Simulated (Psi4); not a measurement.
**Si2NH6Cl (SMILES N[SiH]([SiH3])Cl): CAM-B3LYP/6-31G(d) (spherical functions)**

Aim: the vertical singlet–triplet gap of Si2NH6Cl at CAM-B3LYP/6-31G* (spherical functions), from 2 runs. 

The calculation is run with Psi4 1.11.

1 further run of the same task is left out (set aside as unsound or not needed). Runs told in other sessions of the task aren't counted.

## 1. Starting point

Si2NH6Cl: 10 atoms, total charge 0, spin state singlet. SMILES: `N[SiH]([SiH3])Cl`. The coordinates come from a PBE0-D4/def2-TZVP relaxation. This is one conformer, not always the lowest.

Bond lengths: N1–Si2 1.706 Å, Si2–Si3 2.336 Å, Si2–Cl4 2.083 Å, N1–H5 1.008 Å, N1–H6 1.008 Å, Si2–H7 1.482 Å, Si3–H8 1.486 Å, Si3–H9 1.489 Å, Si3–H10 1.488 Å. Some angles: N1–Si2–Si3 109.4°, N1–Si2–Cl4 114.5°, Si3–Si2–Cl4 106.1°, N1–Si2–H7 107.1°, Si3–Si2–H7 114.7°, Cl4–Si2–H7 105.1°, Si2–N1–H5 120.5°, Si2–N1–H6 120.3°, Si2–Si3–H8 110.2°, Si2–Si3–H9 108.8°.

## 2. Energy and gradient at CAM-B3LYP/6-31G(d) (spherical functions)

Input file clh6nsi2.py:

```python
import psi4

psi4.set_memory(2200000000)
psi4.set_num_threads(1)
psi4.core.set_output_file('run.log', False)

molecule = psi4.geometry("""
0 1
N     -0.500400     1.640400    -0.476600
Si    -0.088700     0.024400    -0.834700
Si     0.678000    -1.030800     1.103600
Cl    -1.669600    -1.135800    -1.538400
H     -1.066800     1.857300     0.327900
H     -0.657600     2.302300    -1.220500
H      0.889100     0.060000    -1.948200
H      0.872200    -2.482600     0.855100
H     -0.336100    -0.853800     2.179500
H      1.962900    -0.432600     1.555400
units angstrom
symmetry c1
no_reorient
no_com
""")

options = {'basis': '6-31G*', 'puream': True, 'e_convergence': 1e-09, 'd_convergence': 1e-08, 'scf_type': 'pk', 'dft_radial_points': 99, 'dft_spherical_points': 590}
psi4.set_options(options)

e_tot, wfn = psi4.gradient('cam-b3lyp', return_wfn=True)
print('gradient / Eh bohr^-1')
print(e_tot.np.round(6))
print(f'energy = {wfn.energy():.10f} Eh')
for k, v in sorted(psi4.core.scalar_variables().items()):
    print(f'{k:45s} {v:18.10f}')
```

Launch:

```console
$ python clh6nsi2.py
```

run.log:

```text
[...]
  Running in c1 symmetry.
[...]
  Nuclear repulsion =  274.285791659090762
[...]
  Multiplicity = 1
[...]
  Nalpha       = 29
  Nbeta        = 29
[...]
    Number of basis functions: 80
[...]
   @RKS iter   1: -1097.36287793949668   -3.74881e-01   7.87288e-03 DIIS/ADIIS
[...]
   @RKS iter  11: -1097.54506072245226   -3.41061e-12   4.56309e-09 DIIS
[...]
    Orbital Energies [Eh]
    ---------------------
    Doubly Occupied:
       1A   -101.572987     2A    -66.231210     3A    -66.180927
       4A    -14.396834     5A     -9.508291     6A     -7.269430
       7A     -7.263921     8A     -7.263712     9A     -5.389351
      10A     -5.350060    11A     -3.749607    12A     -3.747253
      13A     -3.746329    14A     -3.707874    15A     -3.707755
      16A     -3.707559    17A     -0.948500    18A     -0.890807
      19A     -0.645010    20A     -0.591376    21A     -0.573844
      22A     -0.484760    23A     -0.447976    24A     -0.418046
      25A     -0.414893    26A     -0.404309    27A     -0.376502
      28A     -0.343991    29A     -0.334097
[...]
  @RKS Final Energy: -1097.54506072245226
   => Energetics <=
    Nuclear Repulsion Energy =            274.2857916590907621
    One-Electron Energy =               -2062.8695214348140325
    Two-Electron Energy =                 751.1002936747955800
    DFT Exchange-Correlation Energy =     -60.0616246215247358
    Empirical Dispersion Energy =           0.0000000000000000
    VV10 Nonlocal Energy =                  0.0000000000000000
    Total Energy =                      -1097.5450607224522628
[...]
 Multipole Moments:
 ------------------------------------------------------------------------------------
     Multipole            Electronic (a.u.)      Nuclear  (a.u.)        Total (a.u.)
 ------------------------------------------------------------------------------------
 L = 1.  Multiply by 2.5417464519 to convert [e a0] to [Debye]
 Dipole X            :         41.7029018          -41.5212514            0.1816504
 Dipole Y            :         41.4200649          -40.5625933            0.8574716
 Dipole Z            :         45.5942198          -45.3065618            0.2876580
 Magnitude           :                                                    0.9224974
[...]
  -Total Gradient:
     Atom            X                  Y                   Z
    ------   -----------------  -----------------  -----------------
       1       -0.001098476477    -0.002027428057    -0.000568978750
       2       -0.006512515184     0.003510541064    -0.001368403981
       3        0.000217329908    -0.000454284200     0.000470244084
       4        0.004434238559     0.002881860416     0.002555151897
       5        0.002026168178    -0.001037629581    -0.003347887408
       6        0.000489000685    -0.002642004742     0.002931464358
       7        0.000713307560    -0.000167074531    -0.000694708621
       8       -0.000079506456    -0.000803303306    -0.000480013478
       9       -0.000900631293     0.000290206957     0.000392636946
      10        0.000716480058     0.000450419628     0.000106998574
[...]
```

Standard output:

```text
gradient / Eh bohr^-1
[[-1.098e-03 -2.027e-03 -5.690e-04]
 [-6.513e-03  3.511e-03 -1.368e-03]
 [ 2.170e-04 -4.540e-04  4.700e-04]
 [ 4.434e-03  2.882e-03  2.555e-03]
 [ 2.026e-03 -1.038e-03 -3.348e-03]
 [ 4.890e-04 -2.642e-03  2.931e-03]
 [ 7.130e-04 -1.670e-04 -6.950e-04]
 [-8.000e-05 -8.030e-04 -4.800e-04]
 [-9.010e-04  2.900e-04  3.930e-04]
 [ 7.160e-04  4.500e-04  1.070e-04]]
energy = -1097.5450607225 Eh
CURRENT ENERGY                                  -1097.5450607225
CURRENT REFERENCE ENERGY                        -1097.5450607225
DD SOLVATION ENERGY                                 0.0000000000
DFT FUNCTIONAL TOTAL ENERGY                     -1097.5450607225
DFT TOTAL ENERGY                                -1097.5450607225
DFT VV10 ENERGY                                     0.0000000000
DFT XC ENERGY                                     -60.0616246215
GRID ELECTRONS ALPHA                               28.9999990926
GRID ELECTRONS BETA                                28.9999990926
GRID ELECTRONS TOTAL                               57.9999981852
NUCLEAR REPULSION ENERGY                          274.2857916591
ONE-ELECTRON ENERGY                             -2062.8695214348
PCM POLARIZATION ENERGY                             0.0000000000
PE ENERGY                                           0.0000000000
SCF ITERATION ENERGY                            -1097.5450607225
SCF ITERATIONS                                     11.0000000000
SCF TOTAL ENERGY                                -1097.5450607225
TWO-ELECTRON ENERGY                               751.1002936748
XC GRID RADIAL POINTS                              99.0000000000
XC GRID SPHERICAL POINTS                          590.0000000000
XC GRID TOTAL POINTS                           550903.0000000000
```

Wall time 19 s (1 thread of AMD EPYC 9R45 (Zen 5), shared host); peak memory 1.3 GiB.

## 3. The triplet

Input file calc.py:

```python
import psi4

psi4.set_memory(2200000000)
psi4.set_num_threads(1)
psi4.core.set_output_file('clh6nsi2.out', False)

m = psi4.geometry("""
0 3
N     -0.500400     1.640400    -0.476600
Si    -0.088700     0.024400    -0.834700
Si     0.678000    -1.030800     1.103600
Cl    -1.669600    -1.135800    -1.538400
H     -1.066800     1.857300     0.327900
H     -0.657600     2.302300    -1.220500
H      0.889100     0.060000    -1.948200
H      0.872200    -2.482600     0.855100
H     -0.336100    -0.853800     2.179500
H      1.962900    -0.432600     1.555400
symmetry c1
no_reorient
no_com
""")

psi4.set_options({
    'basis': '6-31G*',
    'reference': 'uks',
    'puream': True,
    'e_convergence': 1e-09,
    'd_convergence': 1e-08,
    'scf_type': 'pk',
    'dft_radial_points': 99,
    'dft_spherical_points': 590,
    'maxiter': 100,
})

e, wfn = psi4.gradient("cam-b3lyp", molecule=m, return_wfn=True)
print('gradient / Eh bohr^-1')
print(e.np.round(6))
print(f'energy = {wfn.energy():.10f} Eh')
```

Launch:

```console
$ python calc.py
```

clh6nsi2.out:

```text
[...]
  Running in c1 symmetry.
[...]
  Nuclear repulsion =  274.285791659090762
[...]
  Multiplicity = 3
[...]
  Nalpha       = 30
  Nbeta        = 28
[...]
    Number of basis functions: 80
[...]
   @UKS iter   1: -1097.08080057162033   -9.28035e-02   8.43316e-03 ADIIS/DIIS
[...]
   @UKS iter  30: -1097.30536184854577   -4.63842e-11   9.68629e-09 DIIS
[...]
   @S^2 Observed:                2.005909830E+00
[...]
    Orbital Energies [Eh]
    ---------------------
    Alpha Occupied:
       1A   -101.603639     2A    -66.255322     3A    -66.217497
       4A    -14.416595     5A     -9.537488     6A     -7.300060
       7A     -7.293895     8A     -7.291953     9A     -5.410642
      10A     -5.380890    11A     -3.772134    12A     -3.769942
      13A     -3.766630    14A     -3.743925    15A     -3.737343
      16A     -3.736370    17A     -0.968952    18A     -0.916621
      19A     -0.676363    20A     -0.606463    21A     -0.589980
      22A     -0.507191    23A     -0.468373    24A     -0.440075
      25A     -0.429430    26A     -0.426839    27A     -0.398933
      28A     -0.379401    29A     -0.366799    30A     -0.102350
    Alpha Virtual:
[...]
  @UKS Final Energy: -1097.30536184854577
   => Energetics <=
    Nuclear Repulsion Energy =            274.2857916590907621
    One-Electron Energy =               -2061.4781627836814550
    Two-Electron Energy =                 749.8936514397554447
    DFT Exchange-Correlation Energy =     -60.0066421637106586
    Empirical Dispersion Energy =           0.0000000000000000
    VV10 Nonlocal Energy =                  0.0000000000000000
    Total Energy =                      -1097.3053618485459992
  UHF NO Occupations:
  HONO-2 :   28  A 1.9987334
  HONO-1 :   29  A 1.0000000
[...]
 Multipole Moments:
 ------------------------------------------------------------------------------------
     Multipole            Electronic (a.u.)      Nuclear  (a.u.)        Total (a.u.)
 ------------------------------------------------------------------------------------
 L = 1.  Multiply by 2.5417464519 to convert [e a0] to [Debye]
 Dipole X            :         41.4637103          -41.5212514           -0.0575411
 Dipole Y            :         41.3465619          -40.5625933            0.7839686
 Dipole Z            :         45.5414589          -45.3065618            0.2348971
 Magnitude           :                                                    0.8204233
[...]
  -Total Gradient:
     Atom            X                  Y                   Z
    ------   -----------------  -----------------  -----------------
       1        0.001759462358    -0.000580219339    -0.006929626663
       2       -0.006687414195     0.007205654441     0.014635952967
       3       -0.004915948127     0.000313879616    -0.004887117130
       4       -0.002851782856     0.006636852307    -0.005929643316
       5        0.006072169930     0.002457552616    -0.005689802903
       6       -0.010792383502    -0.013194585603     0.010899430371
       7        0.003758440250    -0.008122825357     0.008457406340
       8        0.007735880479     0.004843764992    -0.000060020716
       9        0.002615423037     0.007783220373    -0.015007257771
      10        0.003311426808    -0.007342183230     0.004507543184
[...]
```

On the terminal:

```text
gradient / Eh bohr^-1
[[ 1.7590e-03 -5.8000e-04 -6.9300e-03]
 [-6.6870e-03  7.2060e-03  1.4636e-02]
 [-4.9160e-03  3.1400e-04 -4.8870e-03]
 [-2.8520e-03  6.6370e-03 -5.9300e-03]
 [ 6.0720e-03  2.4580e-03 -5.6900e-03]
 [-1.0792e-02 -1.3195e-02  1.0899e-02]
 [ 3.7580e-03 -8.1230e-03  8.4570e-03]
 [ 7.7360e-03  4.8440e-03 -6.0000e-05]
 [ 2.6150e-03  7.7830e-03 -1.5007e-02]
 [ 3.3110e-03 -7.3420e-03  4.5080e-03]]
energy = -1097.3053618485 Eh
```

It took 49 s on 1 thread of AMD EPYC 9R45 (Zen 5), shared host; peak memory 1.3 GiB.

## 4. Summary of results

At CAM-B3LYP/6-31G* (spherical functions):

| quantity | value |
| --- | --- |
| singlet: total energy | -1097.54506 Eh |
| singlet: dipole moment | 2.34 D |
| singlet: HOMO energy | -9.09 eV |
| singlet: LUMO energy | 1.27 eV |
| singlet: HOMO–LUMO gap | 10.36 eV |
| singlet: largest force on an atom | 0.387 eV/Å |
| triplet: total energy | -1097.30536 Eh |
| triplet: dipole moment | 2.09 D |
| triplet: HOMO energy (highest over α and β) | -2.79 eV |
| triplet: ⟨S²⟩ | 2.006 |
| triplet: largest force on an atom | 1.040 eV/Å |
| vertical energy of the triplet above the singlet | 6.523 eV |

What this shows: At this shape the triplet lies 6.52 eV (150 kcal/mol) above the singlet. The largest force (singlet) is 0.39 eV/Å: the shape isn't a stationary point for this species at this level.
